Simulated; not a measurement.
# C7H8O, C7H7O: relaxing the atoms, part 2 of 2

Aim: for C7H8O, C7H7O, 2 runs in a chain (relaxing the atoms).

DFT PBE0+D3(BJ), Gaussian basis def2-TZVPPD.

### Step 3. Relaxing the atoms: C7H7O, charge -1

It takes the final geometry of step 2: 1 atom is removed.

Contents of input.yaml:

```yaml
relax:
  f_tol: 0.001
  max_steps: 200
crystal:
  periodic: [false, false, false]
  atoms:
    - { symbol: O, position_ang: [-2.46825828, -1.56770092, -0.0571101] }
    - { symbol: C, position_ang: [-1.48183877, -0.63441966, -0.04283742] }
    - { symbol: C, position_ang: [-1.8606369, 0.70214192, -0.09473997] }
    - { symbol: C, position_ang: [-0.88117598, 1.67754949, -0.08233719] }
    - { symbol: C, position_ang: [0.46423416, 1.33818226, -0.01903295] }
    - { symbol: C, position_ang: [0.84869918, 0.0042466, 0.03331619] }
    - { symbol: C, position_ang: [2.29389671, -0.38558667, 0.10465623] }
    - { symbol: C, position_ang: [-0.13894017, -0.97731641, 0.02046885] }
    - { symbol: H, position_ang: [-2.91237068, 0.95263094, -0.14411759] }
    - { symbol: H, position_ang: [-1.17047215, 2.72097925, -0.122969] }
    - { symbol: H, position_ang: [1.22022336, 2.1143147, -0.01042321] }
    - { symbol: H, position_ang: [2.50849981, -0.93753921, 1.02307079] }
    - { symbol: H, position_ang: [2.57099728, -1.03042606, -0.73272098] }
    - { symbol: H, position_ang: [2.94019646, 0.49162202, 0.08180314] }
    - { symbol: H, position_ang: [0.14481662, -2.02592008, 0.06032199] }
total_charge: -1
basis:
  gaussian: { orbitals: def2-TZVPPD.json }
hamiltonian:
  xc: pbe0
  dispersion: d3bj
```

Started as:

```console
$ dft run input.yaml --threads 8 --pin off --max-ram 16384MiB --backend cpu --events-out ev --progress --plain --runs-dir out
```

Standard output:

```text
Warning: RAYON_NUM_THREADS=8 ignored (pool sized by the plan → 8); use --threads N
[... 8 set-up lines as earlier in the session ...]
1815 factors; their error is unknown
mean field evaluation 1: about -9405.2851 eV, gradient 6.0e1 eV
mean field evaluation 2: about -9349.1159 eV, gradient 1.3e2 eV
mean field evaluation 4: about -9412.4008 eV, gradient 1.8e1 eV
mean field evaluation 8: about -9413.3111 eV, gradient 3.0e-1 eV
mean field evaluation 16: about -9413.3078 eV, gradient 1.2e-3 eV
mean field -9413.30774368 eV, -345.9326790111 hartree, gradient 1.4e-5 eV, S^2 0.000000; 0 other end points of the search recorded, 0 dependent functions left out
the calculation of the forces begins
reference -9413.30778844 eV, -345.9326806560 hartree; 29, 29 occupied and 389, 389 virtual orbitals, 1815 factors
relax step   1: F+E_penalty+E_count = -9413.65470698 eV  Δ(F+E_penalty+E_count) = +0.000e0 eV  max|allowed force component| = 4.500e0 eV/Å  Δτ_max = 0.0000 Å  (38 SCF iters, accepted)
[... from here on, the SCF cycles and remarks between the steps are left out ...]
relax step   2: F+E_penalty+E_count = -9413.87949638 eV  Δ(F+E_penalty+E_count) = -2.248e-1 eV  max|allowed force component| = 2.601e0 eV/Å  Δτ_max = 0.0408 Å  (36 SCF iters, accepted)
relax step   3: F+E_penalty+E_count = -9413.96441006 eV  Δ(F+E_penalty+E_count) = -8.491e-2 eV  max|allowed force component| = 8.160e-1 eV/Å  Δτ_max = 0.0504 Å  (38 SCF iters, accepted)
relax step   4: F+E_penalty+E_count = -9413.95020697 eV  Δ(F+E_penalty+E_count) = +1.420e-2 eV  max|allowed force component| = 7.353e-1 eV/Å  Δτ_max = 0.0401 Å  (39 SCF iters, rejected (line search))
relax step   5: F+E_penalty+E_count = -9413.97569975 eV  Δ(F+E_penalty+E_count) = -1.129e-2 eV  max|allowed force component| = 1.612e-2 eV/Å  Δτ_max = 0.0160 Å  (40 SCF iters, accepted)
relax step   6: F+E_penalty+E_count = -9413.97573933 eV  Δ(F+E_penalty+E_count) = -3.958e-5 eV  max|allowed force component| = 8.331e-3 eV/Å  Δτ_max = 0.0015 Å  (40 SCF iters, accepted)
relax step   7: F+E_penalty+E_count = -9413.97575515 eV  Δ(F+E_penalty+E_count) = -1.582e-5 eV  max|allowed force component| = 3.237e-3 eV/Å  Δτ_max = 0.0059 Å  (40 SCF iters, accepted)
relax step   8: F+E_penalty+E_count = -9413.97576429 eV  Δ(F+E_penalty+E_count) = -9.139e-6 eV  max|allowed force component| = 6.336e-3 eV/Å  Δτ_max = 0.0070 Å  (40 SCF iters, accepted)
relax step   9: F+E_penalty+E_count = -9413.97578124 eV  Δ(F+E_penalty+E_count) = -1.695e-5 eV  max|allowed force component| = 2.371e-2 eV/Å  Δτ_max = 0.0250 Å  (39 SCF iters, accepted)
relax step  10: F+E_penalty+E_count = -9413.97576989 eV  Δ(F+E_penalty+E_count) = +1.136e-5 eV  max|allowed force component| = 3.355e-2 eV/Å  Δτ_max = 0.0217 Å  (39 SCF iters, rejected (line search))
relax step  11: F+E_penalty+E_count = -9413.97583874 eV  Δ(F+E_penalty+E_count) = -5.750e-5 eV  max|allowed force component| = 1.912e-2 eV/Å  Δτ_max = 0.0107 Å  (40 SCF iters, accepted)
relax step  12: F+E_penalty+E_count = -9413.97582499 eV  Δ(F+E_penalty+E_count) = +1.375e-5 eV  max|allowed force component| = 6.689e-2 eV/Å  Δτ_max = 0.0469 Å  (38 SCF iters, rejected (line search))
relax step  13: F+E_penalty+E_count = -9413.97592764 eV  Δ(F+E_penalty+E_count) = -8.890e-5 eV  max|allowed force component| = 2.595e-2 eV/Å  Δτ_max = 0.0228 Å  (39 SCF iters, accepted)
relax step  14: F+E_penalty+E_count = -9413.97595233 eV  Δ(F+E_penalty+E_count) = -2.470e-5 eV  max|allowed force component| = 5.650e-2 eV/Å  Δτ_max = 0.0307 Å  (39 SCF iters, accepted)
relax step  15: F+E_penalty+E_count = -9413.97603291 eV  Δ(F+E_penalty+E_count) = -8.058e-5 eV  max|allowed force component| = 4.212e-2 eV/Å  Δτ_max = 0.0034 Å  (40 SCF iters, accepted)
relax step  16: F+E_penalty+E_count = -9413.97618722 eV  Δ(F+E_penalty+E_count) = -1.543e-4 eV  max|allowed force component| = 2.001e-2 eV/Å  Δτ_max = 0.0100 Å  (40 SCF iters, accepted)
relax step  17: F+E_penalty+E_count = -9413.97641200 eV  Δ(F+E_penalty+E_count) = -2.248e-4 eV  max|allowed force component| = 2.202e-2 eV/Å  Δτ_max = 0.0260 Å  (39 SCF iters, accepted)
relax step  18: F+E_penalty+E_count = -9413.96139368 eV  Δ(F+E_penalty+E_count) = +1.502e-2 eV  max|allowed force component| = 5.648e-1 eV/Å  Δτ_max = 0.1942 Å  (38 SCF iters, rejected (line search))
relax step  19: F+E_penalty+E_count = -9413.97592700 eV  Δ(F+E_penalty+E_count) = +4.850e-4 eV  max|allowed force component| = 7.786e-2 eV/Å  Δτ_max = 0.0112 Å  (40 SCF iters, rejected (line search))
relax step  20: F+E_penalty+E_count = -9413.97646066 eV  Δ(F+E_penalty+E_count) = -4.867e-5 eV  max|allowed force component| = 1.557e-2 eV/Å  Δτ_max = 0.0055 Å  (40 SCF iters, accepted)
relax step  21: F+E_penalty+E_count = -9413.97649628 eV  Δ(F+E_penalty+E_count) = -3.562e-5 eV  max|allowed force component| = 1.248e-1 eV/Å  Δτ_max = 0.0983 Å  (38 SCF iters, accepted)
relax step  22: F+E_penalty+E_count = -9413.97709384 eV  Δ(F+E_penalty+E_count) = -5.976e-4 eV  max|allowed force component| = 2.805e-2 eV/Å  Δτ_max = 0.0256 Å  (39 SCF iters, accepted)
relax step  23: F+E_penalty+E_count = -9413.97749560 eV  Δ(F+E_penalty+E_count) = -4.018e-4 eV  max|allowed force component| = 2.432e-2 eV/Å  Δτ_max = 0.0358 Å  (39 SCF iters, accepted)
relax step  24: F+E_penalty+E_count = -9413.96134252 eV  Δ(F+E_penalty+E_count) = +1.615e-2 eV  max|allowed force component| = 5.837e-1 eV/Å  Δτ_max = 0.1960 Å  (38 SCF iters, rejected (line search))
relax step  25: F+E_penalty+E_count = -9413.97772482 eV  Δ(F+E_penalty+E_count) = -2.292e-4 eV  max|allowed force component| = 7.872e-2 eV/Å  Δτ_max = 0.0346 Å  (39 SCF iters, accepted)
relax step  26: F+E_penalty+E_count = -9413.97676854 eV  Δ(F+E_penalty+E_count) = +9.563e-4 eV  max|allowed force component| = 2.108e-1 eV/Å  Δτ_max = 0.0975 Å  (38 SCF iters, rejected (line search))
relax step  27: F+E_penalty+E_count = -9413.97838328 eV  Δ(F+E_penalty+E_count) = -6.585e-4 eV  max|allowed force component| = 3.449e-2 eV/Å  Δτ_max = 0.0475 Å  (38 SCF iters, accepted)
relax step  28: F+E_penalty+E_count = -9413.97847646 eV  Δ(F+E_penalty+E_count) = -9.319e-5 eV  max|allowed force component| = 1.028e-1 eV/Å  Δτ_max = 0.0489 Å  (38 SCF iters, accepted)
relax step  29: F+E_penalty+E_count = -9413.97879215 eV  Δ(F+E_penalty+E_count) = -3.157e-4 eV  max|allowed force component| = 5.570e-2 eV/Å  Δτ_max = 0.0060 Å  (40 SCF iters, accepted)
relax step  30: F+E_penalty+E_count = -9413.97926014 eV  Δ(F+E_penalty+E_count) = -4.680e-4 eV  max|allowed force component| = 3.506e-2 eV/Å  Δτ_max = 0.0333 Å  (39 SCF iters, accepted)
relax step  31: F+E_penalty+E_count = -9413.97962337 eV  Δ(F+E_penalty+E_count) = -3.632e-4 eV  max|allowed force component| = 5.247e-2 eV/Å  Δτ_max = 0.0492 Å  (38 SCF iters, accepted)
relax step  32: F+E_penalty+E_count = -9413.97094033 eV  Δ(F+E_penalty+E_count) = +8.683e-3 eV  max|allowed force component| = 3.996e-1 eV/Å  Δτ_max = 0.1461 Å  (37 SCF iters, rejected (line search))
relax step  33: F+E_penalty+E_count = -9413.92490006 eV  Δ(F+E_penalty+E_count) = +5.472e-2 eV  max|allowed force component| = 6.905e-1 eV/Å  Δτ_max = 0.0560 Å  (37 SCF iters, rejected (line search))
relax step  34: F+E_penalty+E_count = -9413.98008140 eV  Δ(F+E_penalty+E_count) = -4.580e-4 eV  max|allowed force component| = 1.081e-2 eV/Å  Δτ_max = 0.0280 Å  (39 SCF iters, accepted)
relax step  35: F+E_penalty+E_count = -9413.98031035 eV  Δ(F+E_penalty+E_count) = -2.290e-4 eV  max|allowed force component| = 4.103e-2 eV/Å  Δτ_max = 0.0422 Å  (38 SCF iters, accepted)
relax step  36: F+E_penalty+E_count = -9413.98025953 eV  Δ(F+E_penalty+E_count) = +5.082e-5 eV  max|allowed force component| = 8.799e-2 eV/Å  Δτ_max = 0.0472 Å  (38 SCF iters, rejected (line search))
relax step  37: F+E_penalty+E_count = -9413.98055750 eV  Δ(F+E_penalty+E_count) = -2.471e-4 eV  max|allowed force component| = 2.385e-2 eV/Å  Δτ_max = 0.0231 Å  (39 SCF iters, accepted)
relax step  38: F+E_penalty+E_count = -9413.98066764 eV  Δ(F+E_penalty+E_count) = -1.101e-4 eV  max|allowed force component| = 6.075e-2 eV/Å  Δτ_max = 0.0409 Å  (39 SCF iters, accepted)
relax step  39: F+E_penalty+E_count = -9413.98077547 eV  Δ(F+E_penalty+E_count) = -1.078e-4 eV  max|allowed force component| = 4.011e-2 eV/Å  Δτ_max = 0.0012 Å  (40 SCF iters, accepted)
relax step  40: F+E_penalty+E_count = -9413.98095615 eV  Δ(F+E_penalty+E_count) = -1.807e-4 eV  max|allowed force component| = 2.238e-3 eV/Å  Δτ_max = 0.0161 Å  (40 SCF iters, accepted)
relax step  41: F+E_penalty+E_count = -9413.98108126 eV  Δ(F+E_penalty+E_count) = -1.251e-4 eV  max|allowed force component| = 1.408e-2 eV/Å  Δτ_max = 0.0309 Å  (39 SCF iters, accepted)
relax step  42: F+E_penalty+E_count = -9413.97948336 eV  Δ(F+E_penalty+E_count) = +1.598e-3 eV  max|allowed force component| = 1.880e-1 eV/Å  Δτ_max = 0.1036 Å  (38 SCF iters, rejected (line search))
relax step  43: F+E_penalty+E_count = -9413.94747620 eV  Δ(F+E_penalty+E_count) = +3.361e-2 eV  max|allowed force component| = 7.897e-1 eV/Å  Δτ_max = 0.0518 Å  (38 SCF iters, rejected (line search))
relax step  44: F+E_penalty+E_count = -9413.98115918 eV  Δ(F+E_penalty+E_count) = -7.792e-5 eV  max|allowed force component| = 2.660e-3 eV/Å  Δτ_max = 0.0128 Å  (40 SCF iters, accepted)
relax step  45: F+E_penalty+E_count = -9413.98125499 eV  Δ(F+E_penalty+E_count) = -9.581e-5 eV  max|allowed force component| = 1.501e-2 eV/Å  Δτ_max = 0.0331 Å  (39 SCF iters, accepted)
relax step  46: F+E_penalty+E_count = -9413.98129008 eV  Δ(F+E_penalty+E_count) = -3.509e-5 eV  max|allowed force component| = 3.444e-2 eV/Å  Δτ_max = 0.0252 Å  (39 SCF iters, accepted)
relax step  47: F+E_penalty+E_count = -9413.98133011 eV  Δ(F+E_penalty+E_count) = -4.003e-5 eV  max|allowed force component| = 2.392e-2 eV/Å  Δτ_max = 0.0017 Å  (40 SCF iters, accepted)
relax step  48: F+E_penalty+E_count = -9413.98137671 eV  Δ(F+E_penalty+E_count) = -4.661e-5 eV  max|allowed force component| = 1.877e-3 eV/Å  Δτ_max = 0.0078 Å  (40 SCF iters, accepted)
relax step  49: F+E_penalty+E_count = -9413.98141609 eV  Δ(F+E_penalty+E_count) = -3.938e-5 eV  max|allowed force component| = 1.411e-2 eV/Å  Δτ_max = 0.0213 Å  (39 SCF iters, accepted)
relax step  50: F+E_penalty+E_count = -9413.98001691 eV  Δ(F+E_penalty+E_count) = +1.399e-3 eV  max|allowed force component| = 1.645e-1 eV/Å  Δτ_max = 0.1002 Å  (38 SCF iters, rejected (line search))
relax step  51: F+E_penalty+E_count = -9413.95213082 eV  Δ(F+E_penalty+E_count) = +2.929e-2 eV  max|allowed force component| = 8.866e-1 eV/Å  Δτ_max = 0.0422 Å  (38 SCF iters, rejected (line search))
relax step  52: F+E_penalty+E_count = -9413.98143563 eV  Δ(F+E_penalty+E_count) = -1.954e-5 eV  max|allowed force component| = 1.280e-3 eV/Å  Δτ_max = 0.0061 Å  (40 SCF iters, accepted)
relax step  53: F+E_penalty+E_count = -9413.98145963 eV  Δ(F+E_penalty+E_count) = -2.400e-5 eV  max|allowed force component| = 7.033e-3 eV/Å  Δτ_max = 0.0148 Å  (39 SCF iters, accepted)
relax step  54: F+E_penalty+E_count = -9413.98136415 eV  Δ(F+E_penalty+E_count) = +9.548e-5 eV  max|allowed force component| = 5.665e-2 eV/Å  Δτ_max = 0.0596 Å  (38 SCF iters, rejected (line search))
relax step  55: F+E_penalty+E_count = -9413.98148448 eV  Δ(F+E_penalty+E_count) = -2.485e-5 eV  max|allowed force component| = 9.409e-3 eV/Å  Δτ_max = 0.0163 Å  (39 SCF iters, accepted)
relax step  56: F+E_penalty+E_count = -9413.98126200 eV  Δ(F+E_penalty+E_count) = +2.225e-4 eV  max|allowed force component| = 7.335e-2 eV/Å  Δτ_max = 0.0741 Å  (38 SCF iters, rejected (line search))
relax step  57: F+E_penalty+E_count = -9413.98150846 eV  Δ(F+E_penalty+E_count) = -2.398e-5 eV  max|allowed force component| = 5.361e-3 eV/Å  Δτ_max = 0.0170 Å  (39 SCF iters, accepted)
relax step  58: F+E_penalty+E_count = -9413.98147712 eV  Δ(F+E_penalty+E_count) = +3.135e-5 eV  max|allowed force component| = 2.771e-2 eV/Å  Δτ_max = 0.0367 Å  (39 SCF iters, rejected (line search))
relax step  59: F+E_penalty+E_count = -9413.98149695 eV  Δ(F+E_penalty+E_count) = +1.152e-5 eV  max|allowed force component| = 3.167e-2 eV/Å  Δτ_max = 0.0181 Å  (39 SCF iters, rejected (line search))
relax step  60: F+E_penalty+E_count = -9413.98151828 eV  Δ(F+E_penalty+E_count) = -9.816e-6 eV  max|allowed force component| = 2.633e-3 eV/Å  Δτ_max = 0.0088 Å  (40 SCF iters, accepted)
relax step  61: F+E_penalty+E_count = -9413.98152365 eV  Δ(F+E_penalty+E_count) = -5.370e-6 eV  max|allowed force component| = 1.301e-2 eV/Å  Δτ_max = 0.0184 Å  (39 SCF iters, accepted)
relax step  62: F+E_penalty+E_count = -9413.98152438 eV  Δ(F+E_penalty+E_count) = -7.307e-7 eV  max|allowed force component| = 1.492e-2 eV/Å  Δτ_max = 0.0044 Å  (40 SCF iters, accepted)
relax step  63: F+E_penalty+E_count = -9413.98153285 eV  Δ(F+E_penalty+E_count) = -8.466e-6 eV  max|allowed force component| = 9.618e-3 eV/Å  Δτ_max = 0.0034 Å  (40 SCF iters, accepted)
relax step  64: F+E_penalty+E_count = -9413.98153652 eV  Δ(F+E_penalty+E_count) = -3.671e-6 eV  max|allowed force component| = 7.211e-3 eV/Å  Δτ_max = 0.0019 Å  (40 SCF iters, accepted)
relax step  65: F+E_penalty+E_count = -9413.98154505 eV  Δ(F+E_penalty+E_count) = -8.531e-6 eV  max|allowed force component| = 6.474e-3 eV/Å  Δτ_max = 0.0107 Å  (40 SCF iters, accepted)
relax step  66: F+E_penalty+E_count = -9413.98155719 eV  Δ(F+E_penalty+E_count) = -1.214e-5 eV  max|allowed force component| = 9.549e-3 eV/Å  Δτ_max = 0.0229 Å  (39 SCF iters, accepted)
relax step  67: F+E_penalty+E_count = -9413.98156088 eV  Δ(F+E_penalty+E_count) = -3.690e-6 eV  max|allowed force component| = 1.434e-2 eV/Å  Δτ_max = 0.0135 Å  (39 SCF iters, accepted)
relax step  68: F+E_penalty+E_count = -9413.98156535 eV  Δ(F+E_penalty+E_count) = -4.469e-6 eV  max|allowed force component| = 1.131e-2 eV/Å  Δτ_max = 0.0029 Å  (40 SCF iters, accepted)
relax step  69: F+E_penalty+E_count = -9413.98157104 eV  Δ(F+E_penalty+E_count) = -5.692e-6 eV  max|allowed force component| = 6.614e-3 eV/Å  Δτ_max = 0.0106 Å  (40 SCF iters, accepted)
relax step  70: F+E_penalty+E_count = -9413.98157436 eV  Δ(F+E_penalty+E_count) = -3.318e-6 eV  max|allowed force component| = 4.358e-3 eV/Å  Δτ_max = 0.0200 Å  (39 SCF iters, accepted)
relax step  71: F+E_penalty+E_count = -9413.98157514 eV  Δ(F+E_penalty+E_count) = -7.833e-7 eV  max|allowed force component| = 3.825e-3 eV/Å  Δτ_max = 0.0108 Å  (40 SCF iters, accepted)
relax step  72: F+E_penalty+E_count = -9413.98157278 eV  Δ(F+E_penalty+E_count) = +2.356e-6 eV  max|allowed force component| = 9.432e-3 eV/Å  Δτ_max = 0.0043 Å  (40 SCF iters, rejected (line search))
relax step  73: F+E_penalty+E_count = -9413.98157679 eV  Δ(F+E_penalty+E_count) = -1.647e-6 eV  max|allowed force component| = 2.808e-3 eV/Å  Δτ_max = 0.0021 Å  (40 SCF iters, accepted)
relax step  74: F+E_penalty+E_count = -9413.98157716 eV  Δ(F+E_penalty+E_count) = -3.743e-7 eV  max|allowed force component| = 2.384e-3 eV/Å  Δτ_max = 0.0011 Å  (40 SCF iters, accepted)
relax step  75: F+E_penalty+E_count = -9413.98157750 eV  Δ(F+E_penalty+E_count) = -3.374e-7 eV  max|allowed force component| = 1.979e-3 eV/Å  Δτ_max = 0.0022 Å  (40 SCF iters, accepted)
relax step  76: F+E_penalty+E_count = -9413.98157800 eV  Δ(F+E_penalty+E_count) = -5.024e-7 eV  max|allowed force component| = 1.136e-3 eV/Å  Δτ_max = 0.0059 Å  (40 SCF iters, accepted)
relax step  77: F+E_penalty+E_count = -9413.98157808 eV  Δ(F+E_penalty+E_count) = -7.955e-8 eV  max|allowed force component| = 1.069e-3 eV/Å  Δτ_max = 0.0006 Å  (40 SCF iters, accepted)
relax step  78: F+E_penalty+E_count = -9413.98157816 eV  Δ(F+E_penalty+E_count) = -7.446e-8 eV  max|allowed force component| = 7.849e-4 eV/Å  Δτ_max = 0.0008 Å  (40 SCF iters, accepted)
1815 factors; their error is unknown
mean field evaluation 576: about -9413.6317 eV, gradient 1.2e0 eV
mean field -9413.63531978 eV, -345.9447172106 hartree, gradient 1.4e-5 eV, S^2 0.000000; 1 other end points of the search recorded, 0 dependent functions left out
the calculation of the forces begins
reference -9413.63536580 eV, -345.9447189020 hartree; 29, 29 occupied and 389, 389 virtual orbitals, 1815 factors
Total energy: -9413.98162418 eV, -345.9574436627 hartree
Atom 0 at    -2.417447    -1.590795    -0.309669 Å, force    -0.000149     0.000081    -0.000001 eV/Å
Atom 1 at    -1.543944    -0.690265    -0.179670 Å, force     0.000448    -0.000323     0.000016 eV/Å
Atom 2 at    -1.859038     0.709119    -0.089390 Å, force    -0.000017     0.000255    -0.000101 eV/Å
Atom 3 at    -0.882223     1.673642     0.052352 Å, force     0.000158    -0.000299     0.000197 eV/Å
Atom 4 at     0.472645     1.349058     0.116936 Å, force     0.000130     0.000710     0.000039 eV/Å
Atom 5 at     0.835873    -0.000190     0.034063 Å, force     0.000370    -0.000785    -0.000097 eV/Å
Atom 6 at     2.288530    -0.385861     0.102754 Å, force    -0.000653     0.000343    -0.000113 eV/Å
Atom 7 at    -0.134383    -0.973786    -0.108278 Å, force    -0.000321     0.000051     0.000064 eV/Å
Atom 8 at    -2.908241     0.985785    -0.137636 Å, force     0.000008     0.000025     0.000016 eV/Å
Atom 9 at    -1.177820     2.719605     0.115488 Å, force    -0.000147     0.000059    -0.000064 eV/Å
Atom 10 at     1.228531     2.120312     0.228338 Å, force     0.000017    -0.000149    -0.000019 eV/Å
Atom 11 at     2.739535    -0.079795     1.052973 Å, force    -0.000044     0.000026    -0.000012 eV/Å
Atom 12 at     2.412729    -1.466438     0.005759 Å, force     0.000099     0.000032     0.000010 eV/Å
Atom 13 at     2.867971     0.092597    -0.694173 Å, force    -0.000028    -0.000079     0.000089 eV/Å
Atom 14 at     0.155151    -2.020230    -0.172499 Å, force     0.000130     0.000053    -0.000023 eV/Å
Dipole moment:     1.043889     0.590908     0.117301 e Å
```

Wall time 11 min (8 threads of Arm Neoverse V1, shared host); peak memory 2.1 GiB.

Step by step:

| step | energy from step 1 (eV) | largest force component (eV/Å) |
| --- | --- | --- |
| 1 | 0.0000 | 4.4997 |
| 2 | -0.2248 | 2.6014 |
| 3 | -0.3097 | 0.8160 |
| 4 | -0.2955 | 0.7353 |
| 5 | -0.3210 | 0.0161 |
| 6 | -0.3210 | 0.0083 |
| 7 | -0.3210 | 0.0032 |
| 8 | -0.3211 | 0.0063 |
| 9 | -0.3211 | 0.0237 |
| 10 | -0.3211 | 0.0336 |
| 11 | -0.3211 | 0.0191 |
| 12 | -0.3211 | 0.0669 |
| 13 | -0.3212 | 0.0260 |
| 14 | -0.3212 | 0.0565 |
| 15 | -0.3213 | 0.0421 |
| 16 | -0.3215 | 0.0200 |
| 17 | -0.3217 | 0.0220 |
| 18 | -0.3067 | 0.5648 |
| 19 | -0.3212 | 0.0779 |
| 20 | -0.3218 | 0.0156 |
| 21 | -0.3218 | 0.1248 |
| 22 | -0.3224 | 0.0281 |
| 23 | -0.3228 | 0.0243 |
| 24 | -0.3066 | 0.5837 |
| 25 | -0.3230 | 0.0787 |
| 26 | -0.3221 | 0.2108 |
| 27 | -0.3237 | 0.0345 |
| 28 | -0.3238 | 0.1028 |
| 29 | -0.3241 | 0.0557 |
| 30 | -0.3246 | 0.0351 |
| 31 | -0.3249 | 0.0525 |
| 32 | -0.3162 | 0.3996 |
| 33 | -0.2702 | 0.6905 |
| 34 | -0.3254 | 0.0108 |
| 35 | -0.3256 | 0.0410 |
| 36 | -0.3256 | 0.0880 |
| 37 | -0.3259 | 0.0238 |
| 38 | -0.3260 | 0.0608 |
| 39 | -0.3261 | 0.0401 |
| 40 | -0.3262 | 0.0022 |
| 41 | -0.3264 | 0.0141 |
| 42 | -0.3248 | 0.1880 |
| 43 | -0.2928 | 0.7897 |
| 44 | -0.3265 | 0.0027 |
| 45 | -0.3265 | 0.0150 |
| 46 | -0.3266 | 0.0344 |
| 47 | -0.3266 | 0.0239 |
| 48 | -0.3267 | 0.0019 |
| 49 | -0.3267 | 0.0141 |
| 50 | -0.3253 | 0.1645 |
| 51 | -0.2974 | 0.8866 |
| 52 | -0.3267 | 0.0013 |
| 53 | -0.3268 | 0.0070 |
| 54 | -0.3267 | 0.0566 |
| 55 | -0.3268 | 0.0094 |
| 56 | -0.3266 | 0.0734 |
| 57 | -0.3268 | 0.0054 |
| 58 | -0.3268 | 0.0277 |
| 59 | -0.3268 | 0.0317 |
| 60 | -0.3268 | 0.0026 |
| 61 | -0.3268 | 0.0130 |
| 62 | -0.3268 | 0.0149 |
| 63 | -0.3268 | 0.0096 |
| 64 | -0.3268 | 0.0072 |
| 65 | -0.3268 | 0.0065 |
| 66 | -0.3268 | 0.0095 |
| 67 | -0.3269 | 0.0143 |
| 68 | -0.3269 | 0.0113 |
| 69 | -0.3269 | 0.0066 |
| 70 | -0.3269 | 0.0044 |
| 71 | -0.3269 | 0.0038 |
| 72 | -0.3269 | 0.0094 |
| 73 | -0.3269 | 0.0028 |
| 74 | -0.3269 | 0.0024 |
| 75 | -0.3269 | 0.0020 |
| 76 | -0.3269 | 0.0011 |
| 77 | -0.3269 | 0.0011 |
| 78 | -0.3269 | 0.0008 |

Step 1 is the start. Steps 4, 10, 12, 18, 19, 24, 26, 32 and more were tried and not accepted.

Before: Bond lengths (14 of 15 bonds, heavy atoms first): O1–C2 1.358 Å, C2–C3 1.390 Å, C3–C4 1.382 Å, C4–C5 1.389 Å, C5–C6 1.389 Å, C6–C7 1.499 Å, C2–C8 1.387 Å, C6–C8 1.393 Å, C3–H9 1.082 Å, C4–H10 1.084 Å, C5–H11 1.084 Å, C7–H12 1.093 Å, C7–H13 1.093 Å, C7–H14 1.090 Å. Angles (14 of 24 angles, heavy atoms first): O1–C2–C3 117.5°, O1–C2–C8 122.3°, C3–C2–C8 120.2°, C2–C3–C4 119.0°, C3–C4–C5 121.0°, C4–C5–C6 120.3°, C5–C6–C7 121.2°, C5–C6–C8 118.7°, C7–C6–C8 120.1°, C2–C8–C6 120.8°, C2–C3–H9 119.3°, C4–C3–H9 121.7°, C3–C4–H10 119.3°, C5–C4–H10 119.7°.

After: Bond lengths (14 of 15 bonds, heavy atoms first): O1–C2 1.261 Å, C2–C3 1.437 Å, C3–C4 1.380 Å, C4–C5 1.395 Å, C5–C6 1.400 Å, C6–C7 1.505 Å, C2–C8 1.440 Å, C6–C8 1.382 Å, C3–H9 1.086 Å, C4–H10 1.089 Å, C5–H11 1.086 Å, C7–H12 1.095 Å, C7–H13 1.092 Å, C7–H14 1.095 Å. Angles (14 of 24 angles, heavy atoms first): O1–C2–C3 123.4°, O1–C2–C8 122.9°, C3–C2–C8 113.8°, C2–C3–C4 122.1°, C3–C4–C5 122.0°, C4–C5–C6 118.3°, C5–C6–C7 119.7°, C5–C6–C8 120.2°, C7–C6–C8 120.1°, C2–C8–C6 123.6°, C2–C3–H9 117.2°, C4–C3–H9 120.7°, C3–C4–H10 119.0°, C5–C4–H10 119.0°.

### Step 4. Results

What follows sums up all 2 parts.

| step | system | energy (eV) | charge | 2S+1 typed | ⟨S²⟩ | dipole (D) | time |
| --- | --- | --- | --- | --- | --- | --- | --- |
| 2 | C7H8O | -9429.512 | 0 | 1 | 0.00 | 1.63 | 12 min |
| 3 | C7H7O | -9413.982 | -1 | 1 | 0.00 | n/a | 11 min |

Totals of different systems or levels have different zeros; only balanced differences at one level mean anything.

**Reading.** The values hold for the settings typed; their convergence was not tested in this session.
